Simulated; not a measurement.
# MgCl2 (SMILES [Cl][Mg][Cl]) at HF/STO-3G

Aim: the electronic atomisation energy of MgCl2 at HF/STO-3G, from 3 runs. 

Program for the calculation: unnamed code.

46 further runs of the same task are left out: 13 that didn't finish, 33 set aside as unsound or not needed.

### Step 1. The molecule

MgCl2: 3 atoms, total charge 0, spin state singlet. As SMILES, `[Cl][Mg][Cl]`. The coordinates come from a PBE0-D4/def2-TZVP relaxation.

Bond lengths: Cl1–Mg2 2.169 Å, Mg2–Cl3 2.169 Å. Angles: Cl1–Mg2–Cl3 179.9°.

### Step 2. A single-point energy at HF/STO-3G

The input, in.yaml:

```yaml
basis:
  gaussian: {orbitals: STO-3G}
crystal:
  periodic: [false, false, false]
  atoms:
    - symbol: Cl
      position_ang: [0.464200, 2.042800, 0.469200]
    - symbol: Mg
      position_ang: [-0.005100, -0.021200, -0.004700]
    - symbol: Cl
      position_ang: [-0.470100, -2.086400, -0.477600]
output: {orbitals: {seedname: orbitals}}
hamiltonian: {xc: hf}
accuracy: high
```

Started as:

```bash
$ dft run in.yaml --threads 1 --pin off --max-ram 3480MiB --events-out events.jsonl --progress --plain --runs-dir runs
```

The program printed:

```text
Warning: RAYON_NUM_THREADS=1 ignored (pool sized by the plan → 1); use --threads N
Functional definition: HF
  name "HF"
  exchange = exact_x
  correlation = 0
460 factors; integrals over basis functions are off by at most 5.3e-9 eV
mean field evaluation 1: about -30107.8674 eV, gradient 1.9e1 eV
mean field evaluation 2: about -30107.9820 eV, gradient 2.0e1 eV
mean field evaluation 4: about -30109.4804 eV, gradient 4.5e-1 eV
mean field evaluation 8: about -30109.4903 eV, gradient 2.2e-5 eV
mean field evaluation 16: about -30109.4903 eV, gradient 3.1e-8 eV
mean field -30109.49030263 eV, -1106.5033596761 hartree, gradient 3.1e-8 eV, S^2 0.000000; 0 other end points of the search recorded, 0 dependent functions left out
reference -30109.49030263 eV, -1106.5033596761 hartree; 23, 23 occupied and 4, 4 virtual orbitals, 460 factors
Total energy: -30109.49030263 eV, -1106.5033596761 hartree
```

Run time: 0.16 s. Hardware: 1 thread of Arm Neoverse V2, shared host.

### Step 3. The Cl atom at the same level

The input, run.yaml:

```yaml
crystal:
  periodic: [false, false, false]
  atoms:
    - {symbol: Cl, position_ang: [0.000000, 0.000000, 0.000000]}
basis:
  gaussian:
    orbitals: STO-3G
magnetization:
  spin_polarized: true
  initial_magnetization: 1
hamiltonian:
  xc: hf
accuracy: high
```

Run the same way, it converges to -454.54219 Eh (log not shown).

### Step 4. The Mg atom at the same level

The input, run.yaml:

```yaml
crystal:
  periodic: [false, false, false]
  atoms:
    - {symbol: Mg, position_ang: [0.000000, 0.000000, 0.000000]}
basis:
  gaussian:
    orbitals: STO-3G
magnetization:
  spin_polarized: false
  initial_magnetization: 0
hamiltonian:
  xc: hf
accuracy: high
```

Run the same way, it converges to -197.00735 Eh (log not shown).

### Step 5. What came out

At HF/STO-3G:

| quantity | value |
| --- | --- |
| molecule: total energy | -1106.50336 Eh |
| molecule: HOMO energy | -9.37 eV |
| molecule: LUMO energy | 7.17 eV |
| molecule: HOMO–LUMO gap | 16.54 eV |
| Cl atom: total energy | -454.54219 Eh |
| Cl atom: ⟨S²⟩ | 0.750 |
| Mg atom: total energy | -197.00735 Eh |
| electronic atomisation energy | 11.201 eV |

In words: Taking the molecule apart into free atoms costs 11.20 eV (1081 kJ/mol), before zero-point energy and without spin-orbit coupling. Hartree–Fock lacks the correlation of the bonding pairs, which as a rule makes this value much too low; in minimal bases other errors can mask that. In a minimal basis such a difference can be off by several eV, whatever the method.
